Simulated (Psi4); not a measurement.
# M06-2X/def2-SVPD run of Be2S2 ((BeS)2 ring)

What is the vertical ionisation energy of Be2S2 ((BeS)2 ring) at M06-2X/def2-SVPD? 

The results are computed with Psi4 1.11.

5 further runs of the same task are left out: 2 that didn't finish, 3 set aside as unsound or not needed.

## 1. The structure to begin with

Be2S2 has 4 atoms, charge 0, and is taken as a singlet. Geometry: a GFN2-xTB relaxation, a rough one for these elements and not checked as a minimum.

Bond lengths: Be1–S2 1.971 Å, S2–Be3 1.976 Å, Be1–S4 1.975 Å, Be3–S4 1.972 Å. Angles: Be1–S2–Be3 60.4°, S2–Be1–S4 119.6°, S2–Be3–S4 119.6°, Be1–S4–Be3 60.4°.

## 2. A single-point energy at M06-2X/def2-SVPD

be2s2.xyz

```xyz
4
Be2S2
Be    -0.163610     0.458440    -0.865020
S      1.547970     0.711670     0.078920
Be     0.163550    -0.458440     0.865820
S     -1.547910    -0.711670    -0.079720
```

calc.py

```python
import psi4

psi4.set_memory('1600 MB')
psi4.set_num_threads(1)
psi4.core.set_output_file('be2s2.out', False)

with open('be2s2.xyz') as f:
    atoms = ''.join(f.readlines()[2:])
geom = psi4.geometry('0 1\n' + atoms + 'symmetry c1\nno_reorient\nno_com')

psi4.set_options({
    'basis': 'def2-SVPD',
    'reference': 'rks',
    'puream': True,
    'e_convergence': 1e-09,
    'd_convergence': 1e-08,
    'scf_type': 'pk',
    'dft_radial_points': 99,
    'dft_spherical_points': 590,
})

e, wfn = psi4.energy('m06-2x', molecule=geom, return_wfn=True)
psi4.oeprop(wfn, 'WIBERG_LOWDIN_INDICES', 'DIPOLE', 'MULLIKEN_CHARGES', title='M06-2X')
print(f'total energy {e:.8f} hartree = {e * 27.211386:.5f} eV')
```

Started as:

```console
python calc.py
```

be2s2.out:

```text
[...]
  Running in c1 symmetry.
[...]
  Nuclear repulsion =  112.621846743421230
[...]
  Multiplicity = 1
[...]
  Nalpha       = 20
  Nbeta        = 20
[...]
    Number of basis functions: 78
[...]
   @RKS iter   1:  -825.55828357287601   -4.27113e-01   5.86764e-03 ADIIS/DIIS
[...]
   @RKS iter  10:  -825.69504974400229   -4.09273e-12   8.79750e-09 DIIS
[...]
    Orbital Energies [Eh]
    ---------------------
    Doubly Occupied:
       1A    -89.881803     2A    -89.881763     3A     -8.245255
       4A     -8.245222     5A     -6.166369     6A     -6.166366
       7A     -6.166097     8A     -6.166085     9A     -6.164199
      10A     -6.164186    11A     -4.342159    12A     -4.341552
      13A     -0.785959    14A     -0.755678    15A     -0.441485
      16A     -0.375426    17A     -0.364660    18A     -0.353404
      19A     -0.348564    20A     -0.293956
[...]
  @RKS Final Energy:  -825.69504974400229
   => Energetics <=
    Nuclear Repulsion Energy =            112.6218467434212300
    One-Electron Energy =               -1363.3772509189911943
    Two-Electron Energy =                 452.1673929365236404
    DFT Exchange-Correlation Energy =     -27.1070385049560194
    Empirical Dispersion Energy =           0.0000000000000000
    VV10 Nonlocal Energy =                  0.0000000000000000
    Total Energy =                       -825.6950497440024037
[...]
 Multipole Moments:
 ------------------------------------------------------------------------------------
     Multipole            Electronic (a.u.)      Nuclear  (a.u.)        Total (a.u.)
 ------------------------------------------------------------------------------------
 L = 1.  Multiply by 2.5417464519 to convert [e a0] to [Debye]
 Dipole X            :         -0.0013469            0.0013606            0.0000137
 Dipole Y            :         -0.0004215            0.0000000           -0.0004215
 Dipole Z            :          0.0201108           -0.0181414            0.0019695
 Magnitude           :                                                    0.0020141
[...]
  Mulliken Charges: (a.u.)
   Center  Symbol    Alpha    Beta     Spin     Total
       1    BE     1.49615  1.49615  0.00000  1.00769
       2     S     8.50374  8.50374  0.00000 -1.00748
       3    BE     1.49637  1.49637  0.00000  1.00726
       4     S     8.50374  8.50374  0.00000 -1.00748
   Total alpha = 20.00000, Total beta = 20.00000, Total charge =  0.00000
  Wiberg Bond Indices using Orthogonal Lowdin Orbitals:
[...]
```

Standard output:

```text
total energy -825.69504974 hartree = -22468.30672 eV
```

It took 56 s on 1 thread of Intel Xeon at 2.50GHz (Skylake/Cascade Lake), shared host; peak memory 0.83 GiB.

## 3. The doublet cation: energy and gradient at UM06-2X/def2-SVPD

job.dat

```
memory 1.6 GB

molecule molecule1 {
  1 2
  Be    -0.163610     0.458440    -0.865020
  S      1.547970     0.711670     0.078920
  Be     0.163550    -0.458440     0.865820
  S     -1.547910    -0.711670    -0.079720
  units angstrom
  symmetry c1
  no_reorient
  no_com
}

set globals {
  basis def2-SVPD
  reference uks
  puream true
  e_convergence 1e-09
  d_convergence 1e-08
  scf_type pk
  dft_radial_points 99
  dft_spherical_points 590
  maxiter 200
}

e_tot, wfn = gradient("m06-2x", return_wfn=True)
print_variables()
```

Started as:

```console
psi4 job.dat job.out -n 1
```

job.out:

```text
[...]
  Running in c1 symmetry.
[...]
  Nuclear repulsion =  112.621846743421230
[...]
  Multiplicity = 2
[...]
  Nalpha       = 20
  Nbeta        = 19
[...]
    Number of basis functions: 78
[...]
   @UKS iter   1:  -825.30667945867981   -1.75509e-01   3.65803e-03 DIIS/ADIIS
[...]
   @UKS iter  12:  -825.35830202529132   -2.95586e-12   3.16009e-09 DIIS
[...]
   @S^2 Observed:                7.812639494E-01
[...]
    Orbital Energies [Eh]
    ---------------------
    Alpha Occupied:
       1A    -90.141748     2A    -90.141708     3A     -8.502825
       4A     -8.502792     5A     -6.429894     6A     -6.429878
       7A     -6.422267     8A     -6.422259     9A     -6.421509
      10A     -6.421495    11A     -4.568926    12A     -4.568313
      13A     -1.038908    14A     -1.010537    15A     -0.679876
      16A     -0.605764    17A     -0.602450    18A     -0.601740
      19A     -0.586250    20A     -0.555765
    Alpha Virtual:
      21A     -0.274231    22A     -0.217987    23A     -0.202804
      24A     -0.179393    25A     -0.131889    26A     -0.113764
[...]
  @UKS Final Energy:  -825.35830202529132
   => Energetics <=
    Nuclear Repulsion Energy =            112.6218467434212300
    One-Electron Energy =               -1353.5762987208336199
    Two-Electron Energy =                 442.5536307616940235
    DFT Exchange-Correlation Energy =     -26.9574808095728962
    Empirical Dispersion Energy =           0.0000000000000000
    VV10 Nonlocal Energy =                  0.0000000000000000
    Total Energy =                       -825.3583020252913229
[...]
 Multipole Moments:
 ------------------------------------------------------------------------------------
     Multipole            Electronic (a.u.)      Nuclear  (a.u.)        Total (a.u.)
 ------------------------------------------------------------------------------------
 L = 1.  Multiply by 2.5417464519 to convert [e a0] to [Debye]
 Dipole X            :         -0.0012054            0.0013606            0.0001552
 Dipole Y            :         -0.0003504            0.0000000           -0.0003504
 Dipole Z            :          0.0200014           -0.0181414            0.0018600
 Magnitude           :                                                    0.0018991
[...]
  -Total Gradient:
     Atom            X                  Y                   Z
    ------   -----------------  -----------------  -----------------
       1        0.003867299240    -0.008805948053     0.017216050116
       2        0.013662715294     0.006528615968     0.000283696090
       3       -0.003849515749     0.008746829251    -0.017066909442
       4       -0.013680654796    -0.006470359652    -0.000430421992
[...]
```

Wall time 82 s (1 thread of Intel Xeon at 2.50GHz (Skylake/Cascade Lake), shared host); peak memory 0.83 GiB.

## 4. Results

At M06-2X/def2-SVPD:

| quantity | value |
| --- | --- |
| singlet Be2S2: total energy | -825.69505 Eh |
| singlet Be2S2: dipole moment | 0.01 D |
| singlet Be2S2: HOMO energy | -8.00 eV |
| singlet Be2S2: LUMO energy | -2.50 eV |
| singlet Be2S2: HOMO–LUMO gap | 5.50 eV |
| doublet cation: total energy | -825.35830 Eh |
| doublet cation: HOMO energy (highest over α and β) | -14.71 eV |
| doublet cation: LUMO energy (lowest over α and β) | -10.41 eV |
| doublet cation: ⟨S²⟩ | 0.781 |
| doublet cation: largest force on an atom | 1.014 eV/Å |
| vertical ionisation energy (to the doublet cation) | 9.163 eV |

In words: Removing an electron at fixed nuclei costs 9.16 eV (211 kcal/mol). The negative HOMO energy of the first species, 8.00 eV, lies 1.16 eV below that difference. Mulliken charges (singlet Be2S2) run from -1.01 on S2 to +1.01 on Be1; in a basis this large or diffuse they mean little.
